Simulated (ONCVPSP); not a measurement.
**Ni: generating and testing an ONCV potential**

Task: generate the file, and judge it by its errors in other configurations, its logarithmic derivatives, its ghosts and its cutoff.

The numbers are computed with ONCVPSP 4.0.1.1 (patched build) (PBE, scalar-relativistic, spin-unpolarised reference atom).

**1. The atom and the settings**

Typed settings, in words:

| Property | Result |
| --- | --- |
| element | nickel (Ni, Z = 28) |
| type | optimised norm-conserving Vanderbilt (ONCV) |
| frozen core | [Ar] |
| valence charge | 10 |
| reference configuration | 3d8.5 4s1.5 |
| partial waves | 4s: rc 1.80 bohr, ncon 4, nbas 8, qcut 4.2 1/bohr, 1 projector; p scattering state at 0.05 Ha: rc 1.80 bohr, ncon 5, nbas 8, qcut 5.1 1/bohr, 2 projectors, debl 2.2 Ha; 3d: rc 1.30 bohr, ncon 4, nbas 8, qcut 11.1 1/bohr, 2 projectors, debl 2.1 Ha |
| local potential | polynomial inside 1.15 bohr (lpopt 5, dvloc0 4 Ha) |
| core correction | Teter function, fcfact 3.75, rcfact 1.1 |

The nodes and maxima of the atom's own shells, from an earlier all-electron run, set the scale for the radii.

All-electron outer shells of the reference configuration (PBE, scalar-relativistic, ld1.x):

```
shell  level (eV)  outermost node (bohr)  outermost maximum (bohr)
   3p      -68.74                   0.27                      0.65
   3d       -6.58                      –                      0.63
   4s       -5.04                   0.92                      2.29
   4p       -0.97                   1.01                      3.42
```

**2. The generation run**

The input, Ni.dat:

```
# ATOM AND REFERENCE CONFIGURATION
# atsym  z   nc   nv     iexc    psfile
  Ni 28.00    5    2        4      upf
#
#   n    l    f
    1    0    2.00
    2    0    2.00
    2    1    6.00
    3    0    2.00
    3    1    6.00
    3    2    8.50
    4    0    1.50
#
# PSEUDOPOTENTIAL AND OPTIMIZATION
# lmax
    2
#
#   l,   rc,      ep,       ncon, nbas, qcut
    0    1.80    0.00    4    8    4.20
    1    1.80    0.05    5    8    5.10
    2    1.30    0.00    4    8   11.10
#
# LOCAL POTENTIAL
# lloc, lpopt,  rc(5),   dvloc0
    4    5    1.15    4.00
#
# VANDERBILT-KLEINMAN-BYLANDER PROJECTORs
# l, nproj, debl
    0    1    1.00
    1    2    2.20
    2    2    2.10
#
# MODEL CORE CHARGE
# icmod, fcfact, rcfact
    3    3.75    1.10
#
# LOG DERIVATIVE ANALYSIS
# epsh1, epsh2, depsh
   -2.00    5.00    0.02
#
# OUTPUT GRID
# rlmax, drl
    6.00    0.01
#
# TEST CONFIGURATIONS
# ncnf
    4
# nvcnf
#   n    l    f
    2
    3    2    8.00
    4    0    2.00
#
    2
    3    2    8.00
    4    0    1.00
#
    2
    3    2    8.00
    4    0    0.00
#
    2
    3    2    6.00
    4    0    0.00
#
```

The run is started by

```
$ oncvpsp.x < Ni.dat > Ni.out
```

The output, Ni.out (without the consistency checks and plot data):

```text
ONCVPSP  (Optimized Norm-Conservinng Vanderbilt PSeudopotential)
scalar-relativistic version 4.0.1.1, modified

#   n    l    f        energy (Ha)
    1    0    2.00    -3.0169375E+02
    2    0    2.00    -3.5970607E+01
    2    1    6.00    -3.0931609E+01
    3    0    2.00    -3.9814259E+00
    3    1    6.00    -2.5262257E+00
    3    2    8.50    -2.4196908E-01
    4    0    1.50    -1.8516032E-01

Reference configufation results
  iterations    41
  all-electron total energy (Ha)   -1.52058063D+03

Begin loop to  construct optimized pseudo wave functions
and semi-local pseudopoentials for all angular momenta

Calculating optimized projector #   1

 for l=   0

    Fraction of norm inside rc  0.155179
    Optimizing pswf for qcut=   4.21 a_B^-1,  ecut=   8.86 Ha
    Residual kinetic energy error=  7.06D-05 Ha

    Energy error per electron        Cutoff
         Ha          eV             Ha
         0.01000     0.27211        3.21
         0.00100     0.02721        5.12
         0.00010     0.00272        7.55
         0.00001     0.00027       50.31

   Wellstate for l =  1  n =  4
     eigenvalue =   0.0500
     asymptotic potential =   0.5500
     half-point radius =  5.3992

   Wellstate for l =  1  n =  6
     eigenvalue =   2.2500
     asymptotic potential =   2.7500
     half-point radius =  4.2009

Calculating optimized projector #   1

 for l=   1

    Fraction of norm inside rc  0.090671
    Optimizing pswf for qcut=   5.09 a_B^-1,  ecut=  12.97 Ha
    Residual kinetic energy error=  4.60D-03 Ha

    Energy error per electron        Cutoff
         Ha          eV             Ha
         0.01000     0.27211        9.69
         0.00100     0.02721       45.01
         0.00010     0.00272       58.32
         0.00001     0.00027       65.62

Calculating optimized projector #   2

 for l=   1

    Fraction of norm inside rc  0.126136
    Optimizing pswf for qcut=   5.09 a_B^-1,  ecut=  12.97 Ha
    Residual kinetic energy error=  1.47D-02 Ha

    Energy error per electron        Cutoff
         Ha          eV             Ha
         0.01000     0.27211       15.13
         0.00100     0.02721       65.52
         0.00010     0.00272       79.61
         0.00001     0.00027       87.83

   Wellstate for l =  2  n =  5
     eigenvalue =   1.8580
     asymptotic potential =   2.3580
     half-point radius =  3.7434

Calculating optimized projector #   1

 for l=   2

    Fraction of norm inside rc  0.742114
    Optimizing pswf for qcut=  11.12 a_B^-1,  ecut=  61.78 Ha
    Residual kinetic energy error=  4.68D-05 Ha

    Energy error per electron        Cutoff
         Ha          eV             Ha
         0.01000     0.27211       45.40
         0.00100     0.02721       53.10
         0.00010     0.00272       59.24
         0.00001     0.00027      131.29

Calculating optimized projector #   2

 for l=   2

    Fraction of norm inside rc  0.064428
    Optimizing pswf for qcut=  11.12 a_B^-1,  ecut=  61.78 Ha
    Residual kinetic energy error=  6.69D-05 Ha

    Energy error per electron        Cutoff
         Ha          eV             Ha
         0.01000     0.27211       43.09
         0.00100     0.02721       52.77
         0.00010     0.00272       60.52
         0.00001     0.00027      113.19

Construct Vanderbilt / Kleinmman-Bylander projectors

B matrix Hermiticity error, ll=   1
   1   2   -7.0111E-05

  Orthonormal projector coefficients -1.0463E+01  2.5832E+00

B matrix Hermiticity error, ll=   2
   1   2   -2.0025E-04

  Orthonormal projector coefficients -1.4052E+01 -4.4598E+00

Model core correction analysis
  based on d2Exc/dn_idn_j

d2excae - all-electron derivatives

   -2.529326D-02   -7.028362D-03
   -7.026438D-03   -3.331423D-02

d2excps - pseudofunction derivatives with no core correction

   -4.232728D-02   -7.557780D-03
   -7.555270D-03   -3.443396D-02

rms 2nd derivative error    8.543589E-03

rmatch, rhocmatch    0.9553    7.6102

Teter function model core charge with specified parameters

d2excps - pseudofunction derivatives with core correction

   -3.590279D-02   -7.498798D-03
   -7.496287D-03   -3.439142D-02

rms 2nd derivative error    5.342392E-03

Pseudoatom total energy  -37.586048

Diagnostic tests using Vanderbilt-Kleinman-Bylander pseudopotentials
  1 or more projectors used as specified by nproj input data

   l    rcore       rmatch      e in        delta e   norm test  slope test

   0   1.8010378   1.8557213  -0.1851603   0.0000000   1.0000022   0.9999979

   1   1.8010378   1.8557213   0.0500000   0.0000051   1.0001934   1.0001934
run_diag: lschvkbbe ERROR   2   2   1  60  2.25000000E+00  1.97500000E+00
   1   1.8010378   1.8557213   2.2500000  -0.2750000   0.1804896   0.2605681

   2   1.3038628   1.3434509  -0.2419691  -0.0000030   1.0001229   1.0001323
   2   1.3038628   1.3434509   1.8580309   0.0000272   1.0002577   1.0002577

 Testing for bound ghosts
   n   l    E NL Schr. Eq   E Basis Diag.   E Cutoff

   1   0       -0.185160       -0.159318     57.21

       1                       -2.031511     92.23  WARNING - GHOST(-)
   2   1       -0.035736        0.052766     92.23

   3   2       -0.241972       -0.236263    202.67

 Testing for highly-localized positive-energy ghosts
       l    <radius>/rc     E Basis Diag.   E Cutoff

       0        0.336467        0.065771     57.21  WARNING - GHOST(+)

Test configuration 0

   n   l     f        eae           eps        diff
   1   0  2.0000 -301.69375365
   2   0  2.0000  -35.97060660
   2   1  6.0000  -30.93160879
   3   0  2.0000   -3.98142585
   3   1  6.0000   -2.52622572
   3   2  8.5000   -0.24196908   -0.24197208   -3.00D-06
   4   0  1.5000   -0.18516032   -0.18516027    4.82D-08

    Total energies and differences
      AE_ref= -1.52058063D+03  AE_tst= -1.52058063D+03  dif=  0.00D+00
      PS_ref= -3.75860479D+01  PS_tst= -3.75860479D+01  dif=  7.98D-12
      PSP excitation error= -7.98D-12

Test configuration 1

   n   l     f        eae           eps        diff
   1   0  2.0000 -301.79302479
   2   0  2.0000  -36.08165790
   2   1  6.0000  -31.04152425
   3   0  2.0000   -4.08135507
   3   1  6.0000   -2.62346029
   3   2  8.0000   -0.32611809   -0.32422145    1.90D-03
   4   0  2.0000   -0.20737762   -0.20584486    1.53D-03

    Total energies and differences
      AE_ref= -1.52058063D+03  AE_tst= -1.52053716D+03  dif=  4.35D-02
      PS_ref= -3.75860479D+01  PS_tst= -3.75424135D+01  dif=  4.36D-02
      PSP excitation error= -1.67D-04

Test configuration 2

   n   l     f        eae           eps        diff
   1   0  2.0000 -302.12970706
   2   0  2.0000  -36.41105929
   2   1  6.0000  -31.37153017
   3   0  2.0000   -4.41610021
   3   1  6.0000   -2.95872329
   3   2  8.0000   -0.65871516   -0.64881102    9.90D-03
   4   0  1.0000   -0.48450941   -0.48170497    2.80D-03

    Total energies and differences
      AE_ref= -1.52058063D+03  AE_tst= -1.52019455D+03  dif=  3.86D-01
      PS_ref= -3.75860479D+01  PS_tst= -3.72019687D+01  dif=  3.84D-01
      PSP excitation error=  2.00D-03

Test configuration 3

   n   l     f        eae           eps        diff
   1   0  2.0000 -302.52322818
   2   0  2.0000  -36.79354193
   2   1  6.0000  -31.75492161
   3   0  2.0000   -4.80484065
   3   1  6.0000   -3.34774717
   3   2  8.0000   -1.04241554   -1.03858704    3.83D-03

    Total energies and differences
      AE_ref= -1.52058063D+03  AE_tst= -1.51955692D+03  dif=  1.02D+00
      PS_ref= -3.75860479D+01  PS_tst= -3.65652104D+01  dif=  1.02D+00
      PSP excitation error=  2.87D-03

Test configuration 4

psatom: WARNING lschvkbb convergence error n,l,iter=   3   2   3
ea(ii),et,emin,emax -2.419721E-01 -2.661693E-01 -2.661693E-01 -2.661693E-01
run_config: WARNING for fully non-local PS atom, stg. 1
 WARNING no output for configuration 5
```

Run time: 4.5 s. Hardware: 1 thread of Intel Xeon Platinum 8259CL at 2.50GHz, shared host.

Partial waves on a coarse radial grid (AE all-electron, PS pseudo):

| r (bohr) | 4s AE | 4s PS |
| --- | --- | --- |
| 0.090 | 0.0570 | 0.0023 |
| 0.180 | 0.1551 | 0.0061 |
| 0.270 | 0.0400 | 0.0127 |
| 0.360 | -0.1157 | 0.0229 |
| 0.450 | -0.2228 | 0.0372 |
| 0.540 | -0.2622 | 0.0559 |
| 0.630 | -0.2450 | 0.0795 |
| 0.720 | -0.1889 | 0.1083 |
| 0.810 | -0.1106 | 0.1421 |
| 0.900 | -0.0223 | 0.1805 |
| 0.990 | 0.0678 | 0.2222 |
| 1.080 | 0.1545 | 0.2659 |
| 1.170 | 0.2348 | 0.3101 |
| 1.260 | 0.3072 | 0.3539 |
| 1.350 | 0.3712 | 0.3968 |
| 1.440 | 0.4266 | 0.4385 |
| 1.530 | 0.4739 | 0.4781 |
| 1.620 | 0.5135 | 0.5144 |
| 1.710 | 0.5462 | 0.5462 |
| 1.800 | 0.5724 | 0.5724 |
| 1.890 | 0.5929 | 0.5929 |
| 1.980 | 0.6082 | 0.6082 |
| 2.070 | 0.6189 | 0.6189 |
| 2.160 | 0.6256 | 0.6256 |
| 2.250 | 0.6287 | 0.6287 |
| 2.340 | 0.6286 | 0.6286 |

Densities times 4π (e/bohr³); a dash where the program caps the true core:

| r (bohr) | pseudo valence | true core | model core |
| --- | --- | --- | --- |
| 0.090 | 0.1241 | – | 27.88 |
| 0.270 | 6.484 | – | 23.13 |
| 0.450 | 21.43 | 50.83 | 15.81 |
| 0.630 | 23.76 | 31.62 | 8.766 |
| 0.810 | 14.1 | 15.44 | 3.833 |
| 0.990 | 6.54 | 6.373 | 1.255 |
| 1.170 | 3.33 | 2.46 | 0.2774 |
| 1.350 | 1.933 | 0.9277 | 0.03162 |
| 1.530 | 1.189 | 0.348 | 0.0003747 |
| 1.710 | 0.773 | 0.1311 | 0.0005611 |
| 1.890 | 0.5254 | 0.04975 | 0.0002855 |
| 2.070 | 0.3695 | 0.01907 | 3.927e-06 |
| 2.250 | 0.2666 | 0.007376 | 2.449e-05 |

**3. Transferability, from the output's test configurations**

1 test gave no usable energy difference (3d6 4s0).

Excitation and ionisation energies from 3d8.5 4s1.5, with the error of the potential.

| valence configuration | charge | ΔE all-electron (eV) | error AE − PS (meV) |
| --- | --- | --- | --- |
| 3d8 4s2 | 0 | 1.183 | -4.5 |
| 3d8 4s1 | +1 | 10.506 | +54 |
| 3d8 4s0 | +2 | 27.856 | +78 |

**4. Scattering by logarithmic derivatives**

Taken from the files of the generation run. The phase is arctan(r·R′/R) of the radial function R, unwrapped, with energies in Ha. A pole is an energy at which the radial function vanishes at the test radius. The pseudo phase is shifted by a multiple of π to meet the all-electron one at the reference energy. Levels narrower than the energy grid can be missing from the poles. The last column is the largest difference on the grid between −0.5 and +0.5 Ha.

| channel | radius (bohr) | reference (Ha) | poles AE | poles PS | window around the reference with phases within 0.05 rad (Ha) | largest difference near zero (rad) |
| --- | --- | --- | --- | --- | --- | --- |
| s | 1.82 | -0.19 | 2.95 | 0.06, 2.92 | below 0.0 | 3.089 |
| p | 1.82 | 0.05 | 3.70 | -1.98, 3.72 | above -1.7 | 0.001 |
| d | 1.32 | -0.24 | 0.63 | 0.63 | the whole range | 0.000 |

Phases (rad) along the scan:

| E (Ha) | s AE | s PS | p AE | p PS |
| --- | --- | --- | --- | --- |
| -1.98 | 1.138 | 1.108 | 1.302 | 1.583 |
| -1.62 | 1.055 | 1.025 | 1.227 | 1.270 |
| -1.26 | 0.929 | 0.896 | 1.150 | 1.165 |
| -0.90 | 0.716 | 0.684 | 1.051 | 1.057 |
| -0.54 | 0.336 | 0.315 | 0.901 | 0.903 |
| -0.18 | -0.241 | -0.241 | 0.647 | 0.647 |
| 0.18 | -0.755 | -3.812 | 0.200 | 0.200 |
| 0.54 | -1.060 | -4.160 | -0.397 | -0.396 |
| 0.90 | -1.233 | -4.346 | -0.851 | -0.850 |
| 1.26 | -1.340 | -4.462 | -1.108 | -1.108 |
| 1.62 | -1.414 | -4.541 | -1.258 | -1.258 |
| 1.98 | -1.468 | -4.601 | -1.353 | -1.353 |
| 2.34 | -1.512 | -4.648 | -1.421 | -1.421 |
| 2.70 | -1.548 | -4.689 | -1.471 | -1.471 |
| 3.06 | -1.580 | -4.727 | -1.512 | -1.511 |
| 3.42 | -1.611 | -4.766 | -1.546 | -1.545 |
| 3.78 | -1.642 | -4.808 | -1.577 | -1.575 |
| 4.14 | -1.675 | -4.859 | -1.607 | -1.604 |
| 4.50 | -1.712 | -4.929 | -1.637 | -1.631 |
| 4.86 | -1.758 | -5.043 | -1.669 | -1.660 |

**5. Convergence and ghost test**

Read off the output, the cutoffs (Ha) at which the residual kinetic energy of the hardest occupied pseudo-wave falls to 1 and 0.1 mHa per electron: 53 Ha and 59 Ha.

The program's own ghost test: GHOST(-) flagged for p at -55.3 eV; GHOST(+) flagged for s at 1.79 eV.

Cutoff (Ha) at which the first wave of each channel reaches a given error (Ha per electron):

| error | s | p | d |
| --- | --- | --- | --- |
| 1.0e-02 | 3.2 | 9.7 | 45.4 |
| 3.2e-03 | 4.2 | 15.0 | 49.6 |
| 1.0e-03 | 5.1 | 45.0 | 53.1 |
| 3.2e-04 | 6.1 | 53.1 | 56.1 |
| 1.0e-04 | 7.6 | 58.3 | 59.2 |
| 3.2e-05 | 31.9 | 62.2 | 71.7 |
| 1.0e-05 | 50.3 | 65.6 | 131.3 |

**6. Results**

```
                                                quantity                                   value
  cutoffs for 1 and 0.1 mHa per electron, occupied waves                         53 Ha and 59 Ha
                                            bound ghosts                          p at -55.28 eV
                                          GHOST(+) flags                               s at 2 eV
                            largest test error (AE − PS)  +78 meV, for 3d8 4s0 (1 test unsolved)
largest phase difference near zero energy, channels read                               3.089 rad
 rms error of d²Exc/dn², without and with the model core                       8.54 and 5.34 mHa
```

In words: It has a bound ghost (p), a state that the atom doesn't have, and that rules the file out. By total energies transferability is fair where solved: the largest error is 78 meV on 27.9 eV, for 3d8 4s0. Of the tests 1 gave no usable energy difference, which is a warning in itself. By its cutoff, 53 Ha for the looser tolerance, it is hard. At the looser tolerance the 3d wave is the slowest; 4s needs 5 Ha. Of the channels read, s scatters worst near zero energy, by up to 3.09 rad (at the energies tabulated). A step near π is an extra or missing state, not a misfit of shape. The pseudo curves have poles with no partner nearby in the atom's: s at 0.06 Ha, p at -1.98 Ha. At positive energy that is a spurious or a displaced resonance. The program also flags highly localised states, GHOST(+) (s).
